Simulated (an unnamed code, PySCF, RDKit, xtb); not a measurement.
**SnH2Se2Cl2: ranking a sample of isomers**

A sample of isomers of SnH2Se2Cl2 is drawn. Aim: find which of them has the lowest free energy at 298.15 K, then its properties. The sample is small against all isomers, and the most stable one of this formula need not be in it. One structure proposed beforehand is put among the starts (marked given), to see whether the search confirms or beats it.

The funnel: GFN2-xTB relaxations, single points with a density functional, relaxations at PBE0-D4/def2-SVP, harmonic vibrations (at GFN2-xTB), and a last energy at a higher level. All values are calculated.

**1. Drawing up candidates**

Isomers were drawn by moving bonds and hydrogen atoms under normal valences; this is a sample, not all of them. O–O, O–halogen and N–halogen bonds and N–N–N chains are not drawn. That gives 5 candidates.

```csv
label,SMILES,spin
c036,Cl[Se][Se][SnH2][Cl],singlet
c553,Cl[Se][Sn@H]([Cl])[SeH],singlet
c555,[Cl][SnH]([Cl])[Se][SeH],singlet
c822,[Cl][Sn]([Cl])([SeH])[SeH],singlet
c858,Cl[Se][SnH2][Se]Cl,singlet
```

Candidates are built by distance geometry, with a force field where one applies, in up to four conformers (letters a to d).

**2. First filter: tight binding**

All 16 starts are relaxed the same way. One of them, c822a (given structure), in full:

start.xyz reads:

```xyz
7
c822a
Cl    -0.820100    -2.667400    -0.330000
Cl     1.746400    -0.952200     1.882700
Se    -1.558200     1.025700     1.151700
Se     1.233100     0.450900    -1.830800
Sn     0.137200    -0.580900     0.246300
H     -2.378800     0.982400    -0.188000
H      1.701700     1.673500    -0.977600
```

On the command line:

```bash
$ xtb start.xyz --gfn 2 --opt
```

Log (excerpt; [...] marks lines left out):

```text
* xtb version 6.7.1
[...]
          :  # basis functions                  52          :
[...]
          :  # electrons                        32          :
[...]
          :  Hamiltonian                  GFN2-xTB          :
[...]
          :  net charge                          0          :
          :  unpaired electrons                  0          :
[...]
   *** convergence criteria satisfied after 17 iterations ***
[...]
   *** GEOMETRY OPTIMIZATION CONVERGED AFTER 15 ITERATIONS ***
[...]
   *** convergence criteria satisfied after 3 iterations ***
[...]
         ::                     SUMMARY                     ::
         :::::::::::::::::::::::::::::::::::::::::::::::::::::
         :: total energy             -18.719626234774 Eh    ::
         :: gradient norm              0.000367001281 Eh/a0 ::
         :: HOMO-LUMO gap              1.204710698774 eV    ::
         ::.................................................::
         :: SCC energy               -18.737539398470 Eh    ::
         :: -> isotropic ES           -0.004273353716 Eh    ::
         :: -> anisotropic ES          0.000503977154 Eh    ::
         :: -> anisotropic XC          0.003355310405 Eh    ::
         :: -> dispersion             -0.008882001001 Eh    ::
         :: repulsion energy           0.017913163697 Eh    ::
         :: add. restraining           0.000000000000 Eh    ::
         :: total charge               0.000000000002 e     ::
         :::::::::::::::::::::::::::::::::::::::::::::::::::::
[...]
        16        2.0000           -0.4104215             -11.1681 (HOMO)
        17                         -0.3661492              -9.9634 (LUMO)
[...]
     #   Z          covCN         q      C6AA      α(0)
     1  17 Cl       0.807    -0.195   105.191    15.690
     2  17 Cl       0.807    -0.196   105.216    15.692
     3  34 Se       1.794    -0.174   241.530    27.082
     4  34 Se       1.794    -0.174   241.546    27.083
     5  50 Sn       3.354     0.427   324.559    33.493
     6   1 H        0.925     0.156     1.353     1.819
     7   1 H        0.925     0.156     1.352     1.818
[...]
     #   Z sym  total        # sym  WBO       # sym  WBO       # sym  WBO
 ---------------------------------------------------------------------------
     1  17 Cl   1.267 --     5 Sn   0.868     3 Se   0.155     4 Se   0.144
     2  17 Cl   1.266 --     5 Sn   0.867     4 Se   0.155     3 Se   0.144
     3  34 Se   2.100 --     6 H    0.942     5 Sn   0.572     4 Se   0.286
                             1 Cl   0.155     2 Cl   0.144
     4  34 Se   2.099 --     7 H    0.942     5 Sn   0.572     3 Se   0.286
                             2 Cl   0.155     1 Cl   0.144
     5  50 Sn   2.939 --     1 Cl   0.868     2 Cl   0.867     3 Se   0.572
                             4 Se   0.572
     6   1 H    0.976 --     3 Se   0.942
     7   1 H    0.976 --     4 Se   0.942
 ---------------------------------------------------------------------------
[...]
molecular dipole:
                 x           y           z       tot (Debye)
 q only:       -0.298       1.147      -0.513
   full:       -0.180       0.702      -0.314       2.008
molecular quadrupole (traceless):
[...]
          | TOTAL ENERGY              -18.719626234774 Eh   |
          | GRADIENT NORM               0.000367001281 Eh/α |
          | HOMO-LUMO GAP               1.204710698774 eV   |
           -------------------------------------------------
[...]
```

**3. Distinct minima at GFN2-xTB**

16 of the 16 relaxations converged. 16 distinct structures remain:

```csv
label,start,SMILES after,spin,energy (kcal/mol)
c822a,given,[Cl][Sn]([Cl])([SeH])[SeH],singlet,0.0
c822b,drawn,[Cl][Sn]([Cl])([SeH])[SeH],singlet,0.1
c555a,drawn,[Cl][SnH]([Cl])[Se][SeH],singlet,7.6
c555b,drawn,[Cl][SnH]([Cl])[Se][SeH],singlet,7.6
c555c,drawn,[Cl][SnH]([Cl])[Se][SeH],singlet,7.9
c553b,drawn,Cl[Se][Sn@H]([Cl])[SeH],singlet,17.1
c553d,drawn,Cl[Se][Sn@H]([Cl])[SeH],singlet,17.4
c553c,drawn,Cl[Se][Sn@H]([Cl])[SeH],singlet,17.4
c553a,drawn,Cl[Se][Sn@H]([Cl])[SeH],singlet,17.6
c036c,drawn,Cl[Se][Se][SnH2][Cl],singlet,19.4
c036b,drawn,Cl[Se][Se][SnH2][Cl],singlet,19.7
c036a,drawn,Cl[Se][Se][SnH2][Cl],singlet,19.7
c858d,drawn,Cl[Se][SnH2][Se]Cl,singlet,32.8
c858c,drawn,Cl[Se][SnH2][Se]Cl,singlet,33.3
c858a,drawn,Cl[Se][SnH2][Se]Cl,singlet,33.5
c858b,drawn,Cl[Se][SnH2][Se]Cl,singlet,33.9
```

**4. Screening with a density functional**

A choice of the minima (the low ones first, few conformers of a pattern, up to a cap) and the lowest that fell apart get a single point at r2SCAN-D4/def2-SVP on the tight-binding geometry, and one at HF/STO-3G for comparison. The lowest singlets are also tried as triplets at the same geometry (label ending in t). Within 30 kcal/mol but not screened, among others: c555c, c553c, c553a, c036a. The first, c822a:

input.yaml reads:

```yaml
crystal:
  periodic: [false, false, false]
  atoms:
    - {symbol: Cl, position_ang: [-0.792723, -2.590389, -0.340438]}
    - {symbol: Cl, position_ang: [1.724441, -0.936504, 1.891811]}
    - {symbol: Se, position_ang: [-1.696342, 1.013435, 1.196821]}
    - {symbol: Se, position_ang: [1.322565, 0.439785, -1.866582]}
    - {symbol: Sn, position_ang: [0.141798, -0.527953, 0.224272]}
    - {symbol: H, position_ang: [-2.491123, 0.961312, -0.009238]}
    - {symbol: H, position_ang: [1.852685, 1.572315, -1.142347]}
basis:
  gaussian: {orbitals: def2-SVP}
total_charge: 0
hamiltonian: {xc: r2scan, dispersion: d4}
scf: {lower_state_search: "off"}
output: {orbitals: {seedname: orbitals}}
```

On the command line:

```bash
$ dft run input.yaml --threads 2 --pin off --max-ram 6090MiB --events-out events.jsonl --progress --plain --runs-dir runs
```

Log (excerpt; [...] marks lines left out):

```text
Warning: RAYON_NUM_THREADS=2 ignored (pool sized by the plan → 2); use --threads N
Functional definition: r2SCAN
  name "r2SCAN"
[...]
1489 factors; their error is unknown
[...]
mean field -161589.35693565 eV, -5938.2993381850 hartree, gradient 5.2e-6 eV, S^2 0.000000; 0 other end points of the search recorded, 0 dependent functions left out
reference -161589.35694566 eV, -5938.2993385531 hartree; 63, 63 occupied and 73, 73 virtual orbitals, 1489 factors
Total energy: -161589.43091634 eV, -5938.3020569254 hartree
Checks for a lower state left out: stability, starts, cluster_reference, orbital_swaps, neighbouring_geometries, increment
```

It took 2.8 s on 2 threads of Intel Xeon Platinum 8488C (Sapphire Rapids), shared host; peak memory 0.22 GiB.

Relative energies in kcal/mol, each column from its lowest structure that stays in one piece:

```csv
label,SMILES,spin,GFN2-xTB,HF/STO-3G,r2SCAN-D4/def2-SVP
c822a,[Cl][Sn]([Cl])([SeH])[SeH],singlet,0.0,0.0,0.0
c822b,[Cl][Sn]([Cl])([SeH])[SeH],singlet,0.1,0.5,0.6
c555a,[Cl][SnH]([Cl])[Se][SeH],singlet,7.6,25.6,22.0
c555b,[Cl][SnH]([Cl])[Se][SeH],singlet,7.6,25.8,22.0
c553b,Cl[Se][Sn@H]([Cl])[SeH],singlet,17.1,43.4,40.6
c553d,Cl[Se][Sn@H]([Cl])[SeH],singlet,17.4,44.2,41.4
c036b,Cl[Se][Se][SnH2][Cl],singlet,19.7,56.4,52.7
c036c,Cl[Se][Se][SnH2][Cl],singlet,19.4,58.2,53.3
c822at,[Cl][Sn]([Cl])([SeH])[SeH],triplet,–,–,64.0
c555at,[Cl][SnH]([Cl])[Se][SeH],triplet,–,–,91.3
```

Measured from c822a, GFN2-xTB misplaces c036c by 34 kcal/mol against r2SCAN-D4/def2-SVP, so minima dropped on its energies alone could hide the lowest isomer.

**5. Refinement at PBE0-D4/def2-SVP**

3 candidates are relaxed at PBE0-D4/def2-SVP (chosen among the lowest in one piece). The first, c822a:

input.yaml, as its differences from that of step 4:

```diff
@@ -1 +1,4 @@
+basis:
+  gaussian:
+    orbitals: def2-SVP
 crystal:
@@ -10,7 +13,9 @@
     - {symbol: H, position_ang: [1.852685, 1.572315, -1.142347]}
-basis:
-  gaussian: {orbitals: def2-SVP}
 total_charge: 0
-hamiltonian: {xc: r2scan, dispersion: d4}
-scf: {lower_state_search: "off"}
-output: {orbitals: {seedname: orbitals}}
+hamiltonian:
+  xc: pbe0
+  dispersion: d4
+scf:
+  lower_state_search: off
+relax:
+  f_tol: 0.006
```

On the command line:

```bash
$ dft run input.yaml --threads 2 --pin off --max-ram 6090MiB --events-out events.jsonl --progress --plain --runs-dir runs
```

Log (excerpt; [...] marks lines left out):

```text
Warning: RAYON_NUM_THREADS=2 ignored (pool sized by the plan → 2); use --threads N
[...]
Functional definition: PBE0
  name "PBE0"
[...]
1470 factors; integrals over basis functions are off by at most 2.6e-4 eV
[...]
mean field -161565.37823878 eV, -5937.4181373283 hartree, gradient 4.1e-6 eV, S^2 0.000000; 0 other end points of the search recorded, 0 dependent functions left out
[...]
reference -161565.37826586 eV, -5937.4181383237 hartree; 63, 63 occupied and 73, 73 virtual orbitals, 1470 factors
relax step   1: F+E_penalty+E_count = -161565.65688607 eV  Δ(F+E_penalty+E_count) = +0.000e0 eV  max|allowed force component| = 8.586e-1 eV/Å  Δτ_max = 0.0000 Å  (14 SCF iters, accepted)
[...]
relax step   4: F+E_penalty+E_count = -161565.75188015 eV  Δ(F+E_penalty+E_count) = -2.344e-3 eV  max|allowed force component| = 9.985e-2 eV/Å  Δτ_max = 0.0641 Å  (20 SCF iters, accepted)
[...]
relax step  14: F+E_penalty+E_count = -161565.76018981 eV  Δ(F+E_penalty+E_count) = -4.354e-5 eV  max|allowed force component| = 4.824e-4 eV/Å  Δτ_max = 0.0034 Å  (13 SCF iters, accepted)
Total energy: -161565.76021681 eV, -5937.4321747624 hartree
Atom 0 at    -0.708174    -2.632309    -0.407562 Å, force    -0.000360    -0.000069    -0.000482 eV/Å
Atom 1 at     1.651305    -0.953520     1.984580 Å, force     0.000272     0.000460     0.000327 eV/Å
Atom 2 at    -1.601981     0.956908     1.229463 Å, force     0.000043    -0.000198     0.000070 eV/Å
Atom 3 at     1.277866     0.340447    -1.829555 Å, force     0.000042    -0.000192     0.000043 eV/Å
Atom 4 at     0.149279    -0.550982     0.234817 Å, force     0.000069    -0.000074     0.000017 eV/Å
Atom 5 at    -2.212460     1.139260    -0.099041 Å, force    -0.000166     0.000081     0.000076 eV/Å
Atom 6 at     1.505466     1.632197    -1.158404 Å, force     0.000099    -0.000008    -0.000052 eV/Å
Dipole moment:    -0.138146     0.532219    -0.237282 e Å
Checks for a lower state left out: stability, starts, cluster_reference, orbital_swaps, neighbouring_geometries, increment
```

It took 83 s on 2 threads of Intel Xeon Platinum 8488C (Sapphire Rapids), shared host; peak memory 0.41 GiB.

Energy change by step (eV): 0.0000, 0.0145, -0.0926, -0.0950, -0.0982, -0.1000, -0.1010, -0.1010, -0.1028, -0.1031, -0.1032, -0.1033, -0.1032, -0.1033.

After the run. Bond lengths: Cl1–Sn5 2.341 Å, Cl2–Sn5 2.341 Å, Se3–Sn5 2.516 Å, Se4–Sn5 2.516 Å, Se3–H6 1.473 Å, Se4–H7 1.473 Å. Angles: Cl1–Sn5–Cl2 106.7°, Cl1–Sn5–Se3 112.7°, Cl1–Sn5–Se4 104.7°, Cl2–Sn5–Se3 104.7°, Cl2–Sn5–Se4 112.7°, Se3–Sn5–Se4 115.1°, Sn5–Se3–H6 90.4°, Sn5–Se4–H7 90.4°.

**6. After refinement**

```csv
label,spin,r2SCAN-D4/def2-SVP (kcal/mol),"PBE0-D4/def2-SVP, relaxed (kcal/mol)",time
c822b,singlet,0.6,0.0,2.1 min
c822a,singlet,0.0,0.1,83 s
c555a,singlet,22.0,19.2,90 s
```

c822b: Bond lengths: Cl1–Sn5 2.340 Å, Cl2–Sn5 2.346 Å, Se3–Sn5 2.518 Å, Se4–Sn5 2.513 Å, Se3–H6 1.473 Å, Se4–H7 1.473 Å. Angles: Cl1–Sn5–Cl2 105.7°, Cl1–Sn5–Se3 113.0°, Cl1–Sn5–Se4 105.4°, Cl2–Sn5–Se3 106.1°, Cl2–Sn5–Se4 113.2°, Se3–Sn5–Se4 113.5°, Sn5–Se3–H6 89.4°, Sn5–Se4–H7 90.2°.

c822a: Bond lengths: Cl1–Sn5 2.341 Å, Cl2–Sn5 2.341 Å, Se3–Sn5 2.516 Å, Se4–Sn5 2.516 Å, Se3–H6 1.473 Å, Se4–H7 1.473 Å. Angles: Cl1–Sn5–Cl2 106.7°, Cl1–Sn5–Se3 112.7°, Cl1–Sn5–Se4 104.7°, Cl2–Sn5–Se3 104.7°, Cl2–Sn5–Se4 112.7°, Se3–Sn5–Se4 115.1°, Sn5–Se3–H6 90.4°, Sn5–Se4–H7 90.4°.

c555a: Bond lengths: Se3–Se4 2.342 Å, Cl1–Sn5 2.344 Å, Cl2–Sn5 2.340 Å, Se3–Sn5 2.530 Å, Sn5–H6 1.709 Å, Se4–H7 1.475 Å. Angles: Se4–Se3–Sn5 95.6°, Cl1–Sn5–Cl2 105.5°, Cl1–Sn5–Se3 107.2°, Cl2–Sn5–Se3 109.8°, Se3–Se4–H7 95.5°, Cl1–Sn5–H6 109.2°, Cl2–Sn5–H6 109.2°, Se3–Sn5–H6 115.5°.

**7. Harmonic analysis of the finalists**

The lowest few in one piece go on as finalists. In this search the thermal terms come from GFN2-xTB at its own nearest minimum. The first, c822a:

start.xyz reads:

```xyz
7
c822a
Cl    -0.708174    -2.632309    -0.407562
Cl     1.651305    -0.953520     1.984580
Se    -1.601981     0.956908     1.229463
Se     1.277866     0.340447    -1.829555
Sn     0.149279    -0.550982     0.234817
H     -2.212460     1.139260    -0.099041
H      1.505466     1.632197    -1.158404
```

On the command line:

```bash
$ xtb start.xyz --gfn 2 --ohess tight
```

Log (excerpt; [...] marks lines left out):

```text
* xtb version 6.7.1
[...]
          :  # basis functions                  52          :
[...]
          :  # electrons                        32          :
[...]
          :  Hamiltonian                  GFN2-xTB          :
[...]
          :  net charge                          0          :
          :  unpaired electrons                  0          :
[...]
   *** convergence criteria satisfied after 15 iterations ***
[...]
   *** GEOMETRY OPTIMIZATION CONVERGED AFTER 23 ITERATIONS ***
[...]
   *** convergence criteria satisfied after 3 iterations ***
[...]
         ::                     SUMMARY                     ::
         :::::::::::::::::::::::::::::::::::::::::::::::::::::
         :: total energy             -18.719661991151 Eh    ::
         :: gradient norm              0.000340455243 Eh/a0 ::
         :: HOMO-LUMO gap              1.190979026411 eV    ::
         ::.................................................::
         :: SCC energy               -18.737591771216 Eh    ::
         :: -> isotropic ES           -0.004317031886 Eh    ::
         :: -> anisotropic ES          0.000577413023 Eh    ::
         :: -> anisotropic XC          0.003353588720 Eh    ::
         :: -> dispersion             -0.008875960689 Eh    ::
         :: repulsion energy           0.017929780066 Eh    ::
         :: add. restraining           0.000000000000 Eh    ::
         :: total charge               0.000000000002 e     ::
         :::::::::::::::::::::::::::::::::::::::::::::::::::::
[...]
        16        2.0000           -0.4100502             -11.1580 (HOMO)
        17                         -0.3662825              -9.9671 (LUMO)
[...]
     #   Z          covCN         q      C6AA      α(0)
     1  17 Cl       0.807    -0.198   105.268    15.695
     2  17 Cl       0.807    -0.198   105.262    15.695
     3  34 Se       1.794    -0.172   241.476    27.079
     4  34 Se       1.794    -0.173   241.500    27.080
     5  50 Sn       3.353     0.428   324.581    33.496
     6   1 H        0.925     0.156     1.350     1.817
     7   1 H        0.925     0.156     1.351     1.818
[...]
          | TOTAL ENERGY              -18.719661991129 Eh   |
          | TOTAL ENTHALPY            -18.693028921665 Eh   |
          | TOTAL FREE ENERGY         -18.745077215969 Eh   |
          | GRADIENT NORM               0.000340229376 Eh/α |
[...]
```

**8. Thermal terms of the finalists**

As xtb prints them, at 298.15 K, with its own treatment of low modes:

```csv
label,SMILES,spin,lowest mode (cm⁻¹),zero-point (kcal/mol),G − E (kcal/mol)
c822b,[Cl][Sn]([Cl])([SeH])[SeH],singlet,27i,9.3,-15.8
c822a,[Cl][Sn]([Cl])([SeH])[SeH],singlet,49,9.4,-15.9
c555a,[Cl][SnH]([Cl])[Se][SeH],singlet,12,8.7,-16.2
```

c822b keeps an imaginary mode, a small one that points to a nearly free motion; the harmonic terms are rough for it.

**9. Energies at the top level**

Each finalist gets a single point at CCSD(T)/def2-SVP + MP2/def2-TZVPP - MP2/def2-SVP.

c822b, CCSD(T)/def2-SVP:

input.yaml reads:

```yaml
crystal:
  periodic: [false, false, false]
  atoms:
    - {symbol: Cl, position_ang: [-3.952229, 0.932410, -0.538089]}
    - {symbol: Cl, position_ang: [-0.560906, -0.475690, 0.144234]}
    - {symbol: Se, position_ang: [-1.357521, 0.288089, -3.583143]}
    - {symbol: Se, position_ang: [-1.027401, 3.437837, -0.815502]}
    - {symbol: Sn, position_ang: [-1.714025, 1.053534, -1.211326]}
    - {symbol: H, position_ang: [-0.930902, -1.027831, -3.078066]}
    - {symbol: H, position_ang: [0.232557, 3.200864, -1.541604]}
basis:
  gaussian: {orbitals: def2-SVP}
correlation: {method: ccsd_t, frozen_orbitals: {Se: 9, H: 0, Cl: 5, Sn: 4}}
```

On the command line:

```bash
$ dft run input.yaml --threads 2 --pin off --max-ram 6090MiB --events-out events.jsonl --progress --plain --runs-dir runs
```

Log (excerpt; [...] marks lines left out):

```text
Warning: RAYON_NUM_THREADS=2 ignored (pool sized by the plan → 2); use --threads N
Functional definition: HF
  name "HF"
[...]
1379 factors; integrals over basis functions are off by at most 9.3e-4 eV
[...]
mean field -161430.84070504 eV, -5932.4739741565 hartree, gradient 1.6e-6 eV, S^2 0.000000; 0 other end points of the search recorded, 0 dependent functions left out
32 core orbitals not correlated: weight in the atoms' cores, before any rotation towards them, 1.000 or more for the frozen orbitals, at most 0.000 for the correlated occupied ones
reference -161430.84070504 eV, -5932.4739741565 hartree; 31, 31 occupied and 73, 73 virtual orbitals, 1379 factors
second order -22.77626877 eV of doubles, -0.00000000 eV of singles
cycle   1  -23.16555522 eV  change   -3.9e-1 eV  update   9.9e-2
[...]
cycle   9  -23.76252586 eV  change   -5.7e-6 eV  update   1.3e-5
perturbative correction -0.63334297 eV, -0.0232749248 hartree
Total energy: -161455.23657387 eV, -5933.3705057998 hartree
```

It took 46 s on 2 threads of Intel Xeon Platinum 8488C (Sapphire Rapids), shared host; peak memory 0.87 GiB.

**10. c822b at MP2/def2-TZVPP**

input.yaml reads:

```yaml
crystal:
  periodic: [false, false, false]
  atoms:
    - symbol: Cl
      position_ang: [-3.952229, 0.932410, -0.538089]
    - symbol: Cl
      position_ang: [-0.560906, -0.475690, 0.144234]
    - symbol: Se
      position_ang: [-1.357521, 0.288089, -3.583143]
    - symbol: Se
      position_ang: [-1.027401, 3.437837, -0.815502]
    - symbol: Sn
      position_ang: [-1.714025, 1.053534, -1.211326]
    - symbol: H
      position_ang: [-0.930902, -1.027831, -3.078066]
    - symbol: H
      position_ang: [0.232557, 3.200864, -1.541604]
basis:
  gaussian:
    orbitals: def2-TZVPP
correlation:
  method: mp2
  frozen_orbitals: {Se: 9, H: 0, Cl: 5, Sn: 4}
```

On the command line:

```bash
$ dft run input.yaml --threads 2 --pin off --max-ram 6090MiB --events-out events.jsonl --progress --plain --runs-dir runs
```

Log:

```text
Warning: RAYON_NUM_THREADS=2 ignored (pool sized by the plan → 2); use --threads N
[... 2 set-up lines as earlier in the session ...]
  exchange = exact_x
  correlation = 0
1764 factors; integrals over basis functions are off by at most 8.8e-4 eV
mean field evaluation 1: about -161453.5940 eV, gradient 2.4e1 eV
mean field evaluation 2: about -161453.8577 eV, gradient 2.4e1 eV
mean field evaluation 4: about -161455.9141 eV, gradient 2.7e0 eV
mean field evaluation 8: about -161455.9690 eV, gradient 2.8e-1 eV
mean field evaluation 16: about -161455.9694 eV, gradient 1.6e-6 eV
mean field -161455.96944900 eV, -5933.3974384641 hartree, gradient 1.6e-6 eV, S^2 0.000000; 0 other end points of the search recorded, 0 dependent functions left out
32 core orbitals not correlated: weight in the atoms' cores, before any rotation towards them, 1.000 or more for the frozen orbitals, at most 0.000 for the correlated occupied ones
reference -161455.96944900 eV, -5933.3974384641 hartree; 31, 31 occupied and 195, 195 virtual orbitals, 1764 factors
second order -33.57717570 eV of doubles, -0.00000000 eV of singles
Total energy: -161489.54662471 eV, -5934.6313769118 hartree
```

Run time: 15 s. Hardware: 2 threads of Intel Xeon Platinum 8488C (Sapphire Rapids), shared host; peak memory 0.86 GiB.

(Part 1 of 2 ends here.)
